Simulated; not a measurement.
# Ca4CS2: from a guess to a relaxed structure

Aim: relax a trial structure of Ca4CS2 and see where it ends.

Program: an electronic-structure code. Level of theory: DFT PBE, scalar-relativistic, plane waves, PAW. These are calculated values, not measurements.

### 1 Starting point

The structure is tetragonal, space group I4/mmm (No. 139). Conventional cell: a = 5.049 Å, b = 5.049 Å, c = 10.581 Å, α = 90.00°, β = 90.00°, γ = 90.00°. Around Ca (site symmetry mmm) lie 2 C at 2.52 Å and 2 Ca at 2.65 Å and 4 S at 2.95 Å. Around Ca (site symmetry -4m2) lie 2 Ca at 2.65 Å and 4 S at 2.76 Å. Around C (site symmetry 4/mmm) lie 4 Ca at 2.52 Å. Around S (site symmetry 4mm) lie 8 Ca at 2.76 to 2.95 Å.

As a file:

```xyz
7
Lattice="-2.5245 2.5245 5.2906 2.5245 -2.5245 5.2906 2.5245 2.5245 -5.2906" Properties=species:S:1:pos:R:3 pbc="T T T"
Ca    2.5245    0.0000    0.0000
Ca    0.0000    2.5245    0.0000
Ca    2.5245    0.0000    2.6453
Ca    0.0000    2.5245    2.6453
C     0.0000    0.0000    0.0000
S     0.0000    0.0000    6.8116
S     0.0000    0.0000    3.7695
```

A structure generator made this guess: antiperovskite family, T-prime layers (I4/mmm, No. 139). Lengths come from tabulated atomic sizes and are only a guess.

### 2 The guess as it stands, on a coarse mesh

input.yaml

```yaml
crystal:
  lattice:
    - [-2.5245, 2.5245, 5.29059505]
    - [2.5245, -2.5245, 5.29059505]
    - [2.5245, 2.5245, -5.29059505]
  atoms:
    - { symbol: Ca, position: [0.0, 0.5, 0.5] }
    - { symbol: Ca, position: [0.5, 0.0, 0.5] }
    - { symbol: Ca, position: [0.25, 0.75, 0.5] }
    - { symbol: Ca, position: [0.75, 0.25, 0.5] }
    - { symbol: C, position: [0.0, 0.0, 0.0] }
    - { symbol: S, position: [0.64375, 0.64375, 0.0] }
    - { symbol: S, position: [0.35625, 0.35625, 0.0] }
basis:
  ecutwfc: 420
kpoints:
  mp_grid: { grid: [6, 6, 6] }
hamiltonian:
  xc: pbe
scf:
  occupations: { method: gaussian, width: 0.1 }
  lower_state_search: "off"
output:
  forces: true
  stress: true
  eigenvalues: true
```

Command:

```console
> dft run input.yaml --threads 1 --pin off --max-ram 2560MiB --backend cpu --events-out ev --progress --plain --runs-dir out
```

Log, shortened:

```text
Warning: RAYON_NUM_THREADS=1 ignored (pool sized by the plan → 1); use --threads N
[...]
Pseudopotentials: kind: paw
Pseudopotential: Ca, paw, valence charge 10, recommended cutoff 420 eV (normal), Ca.paw
Pseudopotential: C, paw, valence charge 4, recommended cutoff 420 eV (normal), C.paw
Pseudopotential: S, paw, valence charge 6, recommended cutoff 420 eV (normal), S.paw
Functional definition: PBE
[...]
Crystal: 7 atoms, lattice volume = 134.870 Å³
Basis set: ecut = 420 eV, 2629 PW (Γ), exchange–correlation on 90×90×90 points (8 copies of the dense FFT grid, shifted against one another)
Bands: 35, of which v1, the nominal top of the filled ones, is band 28 counted from 1 (27 counted from 0)
Symmetry: 16 space group operations
[...]
Free energy (F): -9324.521322 eV
[...]
E sigma→0 (E₀):  -9324.518457 eV
Entropy (-TS):   -0.005730 eV (-0.819 meV/atom)
Fermi energy:    9.858079 eV
[...]
--- Forces (eV/Å), atoms counted from 1 ---
  atom   1  Ca     0.00000000    -0.00000000     0.00000000
  atom   2  Ca     0.00000000     0.00000000     0.00000000
  atom   3  Ca    -0.00000000     0.00000000     0.00000000
  atom   4  Ca     0.00000000     0.00000000    -0.00000000
  atom   5  C      0.00000000     0.00000000     0.00000000
  atom   6  S      0.00000000     0.00000000     0.73293083
  atom   7  S      0.00000000    -0.00000000    -0.73293083
[...]
--- Stress (GPa, compression-positive) ---
       -4.972382      -0.000000      -0.000000
       -0.000000      -4.972382      -0.000000
       -0.000000      -0.000000      29.864209
  P = ⅓ Tr σ = 6.6398 GPa (66.398 kbar)
--- Band table (eV; the first three rows and the last of 30) ---
[...]
```

It took 18 s on 1 thread of Intel Xeon at 2.50GHz (Skylake/Cascade Lake), shared host; peak memory 0.46 GiB.

The probe gives pressure 6.6 GPa, largest force 0.73 eV/Å, gap on this mesh none (metal). A guess like this is first relaxed loosely on the coarse mesh.

### 3 Spin check on a coarse mesh

input.yaml: that of step 2 with these lines changed.

```diff
@@ -10,3 +10,3 @@
     - { symbol: Ca, position: [0.75, 0.25, 0.5] }
-    - { symbol: C, position: [0.0, 0.0, 0.0] }
+    - { symbol: C, position: [0.0, 0.0, 0.0], spin: 1.0 }
     - { symbol: S, position: [0.64375, 0.64375, 0.0] }
@@ -26 +26,4 @@
   eigenvalues: true
+  populations: true
+magnetization:
+  spin_polarized: true
```

Command:

```console
> dft run input.yaml --threads 1 --pin off --max-ram 2560MiB --backend cpu --events-out ev --progress --plain --runs-dir out
```

Log, shortened:

```text
[...]
SCF converged after 17 iterations
Magnetization: -0.0000 μB (28.0000 up, 28.0000 down)
Absolute magnetization: 0.0000 μB (∫|ρ↑−ρ↓|, with the PAW one-centre terms)
Spin contamination: 0.0000 ħ² per cell (⟨S²⟩ above its minimum at these occupations)
[...]
Free energy (F): -9324.521322 eV
[...]
E sigma→0 (E₀):  -9324.518457 eV
Entropy (-TS):   -0.005730 eV (-0.819 meV/atom)
Fermi energy:    9.858062 eV
[...]
       -0.000000      -0.000000      29.864095
  P = ⅓ Tr σ = 6.6398 GPa (66.398 kbar)
--- Band table (eV; the first three rows and the last of 60) ---
[...]
--- Löwdin populations: 7 sites ---
  site symbol       q [e]    m [muB]
     0     Ca      8.4212    -0.0000
     1     Ca      8.4212    -0.0000
     2     Ca      8.3910    -0.0000
     3     Ca      8.3910    -0.0000
     4      C      5.7976    -0.0000
     5      S      7.2034    -0.0000
     6      S      7.2034    -0.0000
  spilling = 0.038773 (of n_electrons = 56.000000)
```

Run time: 75 s. Hardware: 1 thread of Intel Xeon at 2.50GHz (Skylake/Cascade Lake), shared host; peak memory 0.56 GiB.

By site:

| atom | Löwdin electrons |
| --- | --- |
| Ca1 | 8.42 |
| Ca2 | 8.42 |
| Ca3 | 8.39 |
| Ca4 | 8.39 |
| C5 | 5.80 |
| S6 | 7.20 |
| S7 | 7.20 |

The Löwdin counts miss 2.17 of the 56 electrons, which the atomic orbitals do not span, so they are no charges.

The same cell is solved with trial moments on C. The largest site moment that stays is 0.00 μB and the cell's total 0.00 μB. The workflow keeps spin only above 0.25 μB on a site, so the next run goes without spin.

[end of part 1 of 3]
